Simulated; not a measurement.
**CCSD(T)/6-31G(d) (spherical functions) run of AlSiNH6O (SMILES O[SiH2][NH][AlH2])**

What is the energy change on altering one bond length of AlSiNH6O at CCSD(T)/6-31G* (spherical functions)? 

The calculation is run with an electronic-structure code.

130 further runs of the same task are left out: 130 set aside as unsound or not needed. Runs told in other sessions of the task aren't counted.

### 1 Starting point

AlSiNH6O has 10 atoms, charge 0, and is taken as a singlet. SMILES: `O[SiH2][NH][AlH2]`. Geometry: relaxed at PBE0-D4/def2-TZVP. This is one conformer, not always the lowest.

Bond lengths: O1–Si2 1.650 Å, Si2–N3 1.711 Å, N3–Al4 1.785 Å, O1–H5 0.958 Å, Si2–H6 1.486 Å, Si2–H7 1.491 Å, N3–H8 1.013 Å, Al4–H9 1.580 Å, Al4–H10 1.583 Å. Some angles: O1–Si2–N3 109.6°, Si2–N3–Al4 128.8°, O1–Si2–H6 111.3°, O1–Si2–H7 107.7°, N3–Si2–H6 106.5°, N3–Si2–H7 112.1°, Si2–O1–H5 117.1°, Si2–N3–H8 114.7°, Al4–N3–H8 116.5°, N3–Al4–H9 118.3°.

### 2 A single-point energy at CCSD(T)/6-31G(d) (spherical functions)

run.yaml

```yaml
basis:
  gaussian:
    orbitals: 6-31G_st_-spherical.json
crystal:
  periodic: [false, false, false]
  atoms:
    - {symbol: O, position_ang: [-1.817400, -0.693800, -1.056500]}
    - {symbol: Si, position_ang: [-0.576600, 0.373900, -0.851600]}
    - {symbol: "N", position_ang: [0.693300, -0.382300, 0.009600]}
    - {symbol: Al, position_ang: [1.233300, -0.094800, 1.686300]}
    - {symbol: H, position_ang: [-2.399800, -0.547900, -1.803100]}
    - {symbol: H, position_ang: [-1.000200, 1.543800, -0.039500]}
    - {symbol: H, position_ang: [-0.142800, 0.831300, -2.203200]}
    - {symbol: H, position_ang: [1.159400, -1.127800, -0.493000]}
    - {symbol: H, position_ang: [0.508400, 1.030600, 2.525200]}
    - {symbol: H, position_ang: [2.425400, -0.984200, 2.228700]}
correlation:
  method: ccsd_t
  frozen_orbitals: {Al: 5, H: 0, "N": 1, O: 1, Si: 5}
accuracy: high
scf:
  omitted_lower_state_checks: [cluster_reference, increment]
```

The basis set 6-31G* is read from a file made from the Basis Set Exchange's data (not shown).

The run is started by

```console
$ dft run run.yaml --threads 1 --pin off --max-ram 3480MiB --events-out events.jsonl --progress --plain --runs-dir runs
```

Standard output:

```text
Warning: RAYON_NUM_THREADS=1 ignored (pool sized by the plan → 1); use --threads N
Functional definition: HF
  name "HF"
  exchange = exact_x
  correlation = 0
these checks for a lower state are left out or cut short: cluster_reference, increment
1750 factors; integrals over basis functions are off by at most 4.4e-9 eV
mean field evaluation 1: about -18056.0758 eV, gradient 4.4e1 eV
mean field evaluation 2: about -18056.1997 eV, gradient 4.4e1 eV
mean field evaluation 4: about -18060.4231 eV, gradient 2.9e0 eV
mean field evaluation 8: about -18060.4680 eV, gradient 1.4e-1 eV
mean field evaluation 16: about -18060.4680 eV, gradient 1.7e-8 eV
mean field -18060.46804840 eV, -663.7099589539 hartree, gradient 1.7e-8 eV, S^2 0.000000; 0 other end points of the search recorded, 0 dependent functions left out
12 core orbitals not correlated: weight in the atoms' cores, before any rotation towards them, 1.000 or more for the frozen orbitals, at most 0.000 for the correlated occupied ones
reference -18060.46804840 eV, -663.7099589539 hartree; 12, 12 occupied and 52, 52 virtual orbitals, 1750 factors
second order -12.81547677 eV of doubles, -0.00000000 eV of singles
cycle   1  -13.34030983 eV  change   -5.2e-1 eV  update   9.1e-2
cycle   2  -13.74031062 eV  change   -4.0e-1 eV  update   2.9e-2
cycle   3  -13.83898538 eV  change   -9.9e-2 eV  update   1.5e-2
cycle   4  -13.83228144 eV  change    6.7e-3 eV  update   3.8e-3
cycle   5  -13.83164978 eV  change    6.3e-4 eV  update   1.6e-3
cycle   6  -13.83179348 eV  change   -1.4e-4 eV  update   5.7e-4
cycle   7  -13.83161142 eV  change    1.8e-4 eV  update   2.0e-4
cycle   8  -13.83157796 eV  change    3.3e-5 eV  update   6.6e-5
cycle   9  -13.83160149 eV  change   -2.4e-5 eV  update   2.5e-5
cycle  10  -13.83160783 eV  change   -6.3e-6 eV  update   8.2e-6
cycle  11  -13.83160646 eV  change    1.4e-6 eV  update   3.2e-6
cycle  12  -13.83160898 eV  change   -2.5e-6 eV  update   1.1e-6
cycle  13  -13.83160943 eV  change   -4.6e-7 eV  update   3.4e-7
cycle  14  -13.83160977 eV  change   -3.3e-7 eV  update   1.4e-7
cycle  15  -13.83160991 eV  change   -1.4e-7 eV  update   5.6e-8
cycle  16  -13.83160992 eV  change   -7.8e-9 eV  update   3.1e-8
cycle  17  -13.83160993 eV  change   -1.4e-8 eV  update   1.2e-7
cycle  18  -13.83160994 eV  change   -8.3e-9 eV  update   2.8e-8
cycle  19  -13.83160995 eV  change   -8.7e-9 eV  update   8.6e-9
cycle  20  -13.83160995 eV  change   -3.5e-9 eV  update   3.2e-9
cycle  21  -13.83160995 eV  change  -9.7e-10 eV  update   1.1e-9
perturbative correction -0.29378578 eV, -0.0107964281 hartree
Total energy: -18074.59344413 eV, -664.2290576723 hartree
Checks for a lower state left out: cluster_reference, increment
```

Run time: 7.8 s. Hardware: 1 thread of Arm Neoverse V2, shared host; peak memory 0.34 GiB.

### 3 The distorted shape, same level

molecule.yaml

```yaml
crystal:
  periodic: [false, false, false]
  atoms:
    - {symbol: O, position_ang: [-1.957252, -0.470114, -0.905696]}
    - {symbol: Si, position_ang: [-0.716452, 0.597586, -0.700796]}
    - {symbol: "N", position_ang: [0.553448, -0.158614, 0.160404]}
    - {symbol: Al, position_ang: [1.093448, 0.128886, 1.837104]}
    - {symbol: H, position_ang: [-2.539652, -0.324214, -1.652296]}
    - {symbol: H, position_ang: [-1.140052, 1.767486, 0.111304]}
    - {symbol: H, position_ang: [-0.282652, 1.054986, -2.052396]}
    - {symbol: H, position_ang: [1.159400, -1.127800, -0.493000]}
    - {symbol: H, position_ang: [0.368548, 1.254286, 2.676004]}
    - {symbol: H, position_ang: [2.285548, -0.760514, 2.379504]}
basis:
  gaussian:
    orbitals: 6-31G_st_-spherical.json
correlation:
  method: ccsd_t
  frozen_orbitals: {Al: 5, H: 0, "N": 1, O: 1, Si: 5}
accuracy: high
scf:
  omitted_lower_state_checks: [cluster_reference, increment]
```

The basis set 6-31G* is read from a file made from the Basis Set Exchange's data (not shown).

The run is started by

```console
$ dft run molecule.yaml --threads 1 --pin off --max-ram 3480MiB --events-out events.jsonl --progress --plain --runs-dir runs
```

Standard output:

```text
Warning: RAYON_NUM_THREADS=1 ignored (pool sized by the plan → 1); use --threads N
[... 4 set-up lines as earlier in the session ...]
these checks for a lower state are left out or cut short: cluster_reference, increment
1753 factors; integrals over basis functions are off by at most 5.2e-9 eV
mean field evaluation 1: about -18054.6654 eV, gradient 4.4e1 eV
mean field evaluation 2: about -18054.7966 eV, gradient 4.4e1 eV
mean field evaluation 4: about -18059.0891 eV, gradient 3.2e0 eV
mean field evaluation 8: about -18059.1407 eV, gradient 2.7e-1 eV
mean field evaluation 16: about -18059.1410 eV, gradient 2.8e-8 eV
mean field -18059.14100538 eV, -663.6611910222 hartree, gradient 2.8e-8 eV, S^2 0.000000; 0 other end points of the search recorded, 0 dependent functions left out
12 core orbitals not correlated: weight in the atoms' cores, before any rotation towards them, 1.000 or more for the frozen orbitals, at most 0.000 for the correlated occupied ones
reference -18059.14100538 eV, -663.6611910222 hartree; 12, 12 occupied and 52, 52 virtual orbitals, 1753 factors
second order -13.04397851 eV of doubles, -0.00000000 eV of singles
cycle   1  -13.53692917 eV  change   -4.9e-1 eV  update   9.7e-2
cycle   2  -13.98108851 eV  change   -4.4e-1 eV  update   3.2e-2
cycle   3  -14.09548408 eV  change   -1.1e-1 eV  update   1.6e-2
cycle   4  -14.08903416 eV  change    6.4e-3 eV  update   4.2e-3
cycle   5  -14.08887182 eV  change    1.6e-4 eV  update   1.9e-3
cycle   6  -14.08905583 eV  change   -1.8e-4 eV  update   6.5e-4
cycle   7  -14.08882168 eV  change    2.3e-4 eV  update   2.4e-4
cycle   8  -14.08877009 eV  change    5.2e-5 eV  update   8.0e-5
cycle   9  -14.08878902 eV  change   -1.9e-5 eV  update   3.0e-5
cycle  10  -14.08879099 eV  change   -2.0e-6 eV  update   9.9e-6
cycle  11  -14.08878869 eV  change    2.3e-6 eV  update   3.8e-6
cycle  12  -14.08879158 eV  change   -2.9e-6 eV  update   1.4e-6
cycle  13  -14.08879224 eV  change   -6.6e-7 eV  update   4.7e-7
cycle  14  -14.08879283 eV  change   -5.9e-7 eV  update   2.0e-7
cycle  15  -14.08879302 eV  change   -1.9e-7 eV  update   8.9e-8
cycle  16  -14.08879303 eV  change   -1.7e-8 eV  update   4.8e-8
cycle  17  -14.08879303 eV  change    1.1e-9 eV  update   3.2e-8
cycle  18  -14.08879285 eV  change    1.8e-7 eV  update   1.2e-7
cycle  19  -14.08879287 eV  change   -2.3e-8 eV  update   3.1e-8
cycle  20  -14.08879287 eV  change    5.6e-9 eV  update   1.1e-8
cycle  21  -14.08879287 eV  change  -6.6e-11 eV  update   4.4e-9
cycle  22  -14.08879287 eV  change    1.1e-9 eV  update   1.6e-9
perturbative correction -0.32714441 eV, -0.0120223352 hartree
Total energy: -18073.55694265 eV, -664.1909669456 hartree
Checks for a lower state left out: cluster_reference, increment
```

Wall time 8.1 s (1 thread of Arm Neoverse V2, shared host); peak memory 0.34 GiB.

### 4 Summary of results

At CCSD(T)/6-31G* (spherical functions), 12 core orbitals frozen:

```
                                                         quantity          value
                                        first shape: total energy  -664.22906 Eh
        first shape: correlation energy (12 core orbitals frozen)     -519.1 mEh
                                      first shape: (T) correction     -10.80 mEh
                                       first shape: T1 diagnostic          0.014
                                    distorted shape: total energy  -664.19097 Eh
    distorted shape: correlation energy (12 core orbitals frozen)     -529.8 mEh
                                  distorted shape: (T) correction     -12.02 mEh
                                   distorted shape: T1 diagnostic          0.015
energy change with the N3–H8 bond stretched from 1.013 to 1.317 Å       1.037 eV
```

With the N3–H8 bond stretched from 1.013 to 1.317 Å the energy rises by 1.04 eV (100 kJ/mol). The first shape isn't relaxed at this level, so the change isn't measured from a minimum. The triples (first shape) make up 2.1 % of the correlation energy. The triples (distorted shape) make up 2.3 % of the correlation energy.
